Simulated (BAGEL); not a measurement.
# B3LYP/6-31G(d) (density fitting with qzvpp-jkfit, spherical functions) run of CH4FGa (SMILES [CH3][GaH][F])

Aim: the energy change on altering one bond length of CH4FGa at B3LYP/6-31G* (density fitting with qzvpp-jkfit, spherical functions), from 2 runs. 

Program for the calculation: BAGEL 1.2.2.

2 further runs of the same task are left out: 1 that didn't finish, 1 set aside as unsound or not needed.

## (1) The molecule

CH4FGa: 7 atoms, total charge 0, spin state singlet. SMILES: `[CH3][GaH][F]`. The shape is that of a PBE0-D4/def2-TZVP optimisation.

Bond lengths: C1–Ga2 1.950 Å, Ga2–F3 1.767 Å, C1–H4 1.093 Å, C1–H5 1.091 Å, C1–H6 1.091 Å, Ga2–H7 1.559 Å. Angles: C1–Ga2–F3 114.1°, C1–Ga2–H7 133.5°, F3–Ga2–H7 112.5°, Ga2–C1–H4 109.4°, Ga2–C1–H5 110.1°, Ga2–C1–H6 111.7°, H4–C1–H5 108.0°, H4–C1–H6 107.9°, H5–C1–H6 109.6°.

## (2) The energy at B3LYP/6-31G(d) (density fitting with qzvpp-jkfit, spherical functions)

File input.json:

```json
{ "bagel" : [

{
  "title" : "molecule",
  "basis" : "6-31gs.json",
  "df_basis" : "qzvpp-jkfit",
  "angstrom" : true,
  "geometry" : [
    { "atom" : "C", "xyz" : [      -0.636400,       0.652900,      -0.190800 ] },
    { "atom" : "Ga", "xyz" : [       0.635100,      -0.796500,       0.098700 ] },
    { "atom" : "F", "xyz" : [       1.908900,      -0.415700,       1.262200 ] },
    { "atom" : "H", "xyz" : [      -1.465200,       0.555000,       0.515700 ] },
    { "atom" : "H", "xyz" : [      -0.154100,       1.614900,      -0.013500 ] },
    { "atom" : "H", "xyz" : [      -1.050800,       0.631100,      -1.199700 ] },
    { "atom" : "H", "xyz" : [       0.762400,      -2.241700,      -0.472600 ] }
  ]
},

{ "title" : "ks", "xc_func" : "b3lyp" },

{ "title" : "print", "file" : "orbitals.molden", "orbitals" : true }

]}
```

The basis set 6-31G* is read from a file made from the Basis Set Exchange's data (not shown).

Launch:

```console
$ BAGEL_NUM_THREADS=1 BAGEL input.json > input.out
```

Output:

```text
* using 1 threads per process

  ===============================================================
  ===============================================================

  *** Geometry ***

  { "atom" : "C", "xyz" : [     -1.202622,      1.233802,     -0.360560 ] },
  { "atom" : "Ga", "xyz" : [      1.200165,     -1.505167,      0.186516 ] },
  { "atom" : "F", "xyz" : [      3.607298,     -0.785559,      2.385212 ] },
  { "atom" : "H", "xyz" : [     -2.768827,      1.048798,      0.974532 ] },
  { "atom" : "H", "xyz" : [     -0.291207,      3.051719,     -0.025511 ] },
  { "atom" : "H", "xyz" : [     -1.985724,      1.192606,     -2.267104 ] },
  { "atom" : "H", "xyz" : [      1.440727,     -4.236199,     -0.893085 ] },

  Number of auxiliary basis functions:      490

  Since a DF basis is specified, we compute 2- and 3-index integrals:
    o Being stored without compression. Storage requirement is 0.018 GB

  Number of basis functions:       68
  Number of electrons      :       50

    * METHOD: MOLECULE                             0.24

  *** Kohn-Sham DFT ***

    * Removing 11237 points whose weight is below 1.00e-10
    * Grid points: 93105

  === Nuclear Repulsion ===
   189.8512506167

       - DIIS with orbital gradients will be used.

  === KS iteration (b3lyp / 6-31gs.json) ===
      0      -1997.32827542          0.11540847           0.26
      1      -1768.90035641          0.25816401           0.25
      2      -1965.81049788          0.12195760           0.24
      3      -1961.63075222          0.21611402           0.24
      4      -2004.87833968          0.27105223           0.24
      5      -2042.29394386          0.15873781           0.24
      6      -2003.65110429          0.18073675           0.24
      7      -2020.81941292          0.36842241           0.24
      8      -2033.29294135          0.17989777           0.24
      9      -2053.59810036          0.15016815           0.24
     10      -2059.82718021          0.11681148           0.24
     11      -2049.16309170          0.14667672           0.24
     12      -2063.27435392          0.08857913           0.24
     13      -2064.86346498          0.01990184           0.24
     14      -2065.00532391          0.00475517           0.24
     15      -2065.01127306          0.00162222           0.24
     16      -2065.01178582          0.00097941           0.24
     17      -2065.01210400          0.00004811           0.25
     18      -2065.01210463          0.00002404           0.24
     19      -2065.01210483          0.00000602           0.25
     20      -2065.01210485          0.00000221           0.24
     21      -2065.01210485          0.00000051           0.24
     22      -2065.01210485          0.00000008           0.24
     23      -2065.01210485          0.00000004           0.24
     24      -2065.01210485          0.00000001           0.24
     25      -2065.01210485          0.00000000           0.24
    * SCF iteration converged.

    * Permanent dipole moment:
           (    0.803856,    -0.072955,     0.576036) a.u.

    * METHOD: KS                                   6.70

    * METHOD: PRINT                                0.01

  ===============================================================
```

Wall time 7.2 s (1 thread of Arm Neoverse V1, shared host); peak memory 0.34 GiB.

## (3) The distorted shape, same level

File input.json:

```json
{ "bagel": [

{
  "title": "molecule",
  "basis": "6-31gs.json",
  "df_basis": "qzvpp-jkfit",
  "angstrom": true,
  "geometry": [
    { "atom": "C", "xyz": [      -0.387750,       0.682271,      -0.402758 ] },
    { "atom": "Ga", "xyz": [       0.883750,      -0.767129,      -0.113258 ] },
    { "atom": "F", "xyz": [       2.157550,      -0.386329,       1.050242 ] },
    { "atom": "H", "xyz": [      -1.465200,       0.555000,       0.515700 ] },
    { "atom": "H", "xyz": [       0.094550,       1.644271,      -0.225458 ] },
    { "atom": "H", "xyz": [      -0.802150,       0.660471,      -1.411658 ] },
    { "atom": "H", "xyz": [       1.011050,      -2.212329,      -0.684558 ] }
  ]
},

{ "title": "ks", "xc_func": "b3lyp" },

{ "title": "print", "file": "orbitals.molden", "orbitals": true }

]}
```

The basis set 6-31G* is read from a file made from the Basis Set Exchange's data (not shown).

Launch:

```console
$ BAGEL_NUM_THREADS=1 BAGEL input.json > input.out
```

Output:

```text
* using 1 threads per process

  ===============================================================
  ===============================================================

  *** Geometry ***

  { "atom" : "C", "xyz" : [     -0.732741,      1.289305,     -0.761102 ] },
  { "atom" : "Ga", "xyz" : [      1.670045,     -1.449664,     -0.214027 ] },
  { "atom" : "F", "xyz" : [      4.077179,     -0.730056,      1.984670 ] },
  { "atom" : "H", "xyz" : [     -2.768827,      1.048798,      0.974532 ] },
  { "atom" : "H", "xyz" : [      0.178674,      3.107222,     -0.426054 ] },
  { "atom" : "H", "xyz" : [     -1.515844,      1.248109,     -2.667647 ] },
  { "atom" : "H", "xyz" : [      1.910608,     -4.180696,     -1.293627 ] },

  Number of auxiliary basis functions:      490

  Since a DF basis is specified, we compute 2- and 3-index integrals:
    o Being stored without compression. Storage requirement is 0.018 GB

  Number of basis functions:       68
  Number of electrons      :       50

    * METHOD: MOLECULE                             0.24

  *** Kohn-Sham DFT ***

    * Removing 10841 points whose weight is below 1.00e-10
    * Grid points: 93501

  === Nuclear Repulsion ===
   188.4744639627

       - DIIS with orbital gradients will be used.

  === KS iteration (b3lyp / 6-31gs.json) ===
      0      -1997.71217410          0.11517964           0.27
      1      -1774.59140764          0.27809082           0.25
      2      -1966.38197116          0.12168376           0.25
      3      -1952.91629457          0.25269322           0.25
      4      -1999.38666649          0.19608033           0.25
      5      -2042.50701101          0.11902886           0.25
      6      -2010.37555370          0.20052132           0.25
      7      -2006.05774973          0.17723572           0.25
      8      -2035.84919504          0.16862928           0.25
      9      -2051.02660297          0.12883679           0.25
[... 21 lines of this table left out ...]
     31      -2064.97598309          0.00000011           0.25
     32      -2064.97598309          0.00000006           0.25
     33      -2064.97598309          0.00000002           0.25
     34      -2064.97598309          0.00000000           0.25
    * SCF iteration converged.

    * Permanent dipole moment:
           (    0.732438,    -0.078288,     0.637888) a.u.

    * METHOD: KS                                   9.20

    * METHOD: PRINT                                0.01

  ===============================================================
```

Wall time 9.6 s (1 thread of Arm Neoverse V1, shared host); peak memory 0.34 GiB.

## (4) Summary of results

At B3LYP/6-31G* (density fitting with qzvpp-jkfit, spherical functions):

| quantity | value |
| --- | --- |
| first shape: total energy | -2065.01210 Eh |
| first shape: dipole moment | 2.52 D |
| first shape: HOMO energy | -8.00 eV |
| first shape: LUMO energy | -1.27 eV |
| first shape: HOMO–LUMO gap | 6.74 eV |
| distorted shape: total energy | -2064.97598 Eh |
| distorted shape: dipole moment | 2.48 D |
| distorted shape: HOMO energy | -8.04 eV |
| distorted shape: LUMO energy | -1.36 eV |
| distorted shape: HOMO–LUMO gap | 6.69 eV |
| energy change with the C1–H4 bond stretched from 1.093 to 1.421 Å | 0.983 eV |

What this shows: With the C1–H4 bond stretched from 1.093 to 1.421 Å the energy rises by 0.98 eV (94.8 kJ/mol). The first shape isn't relaxed at this level, so the change isn't measured from a minimum.
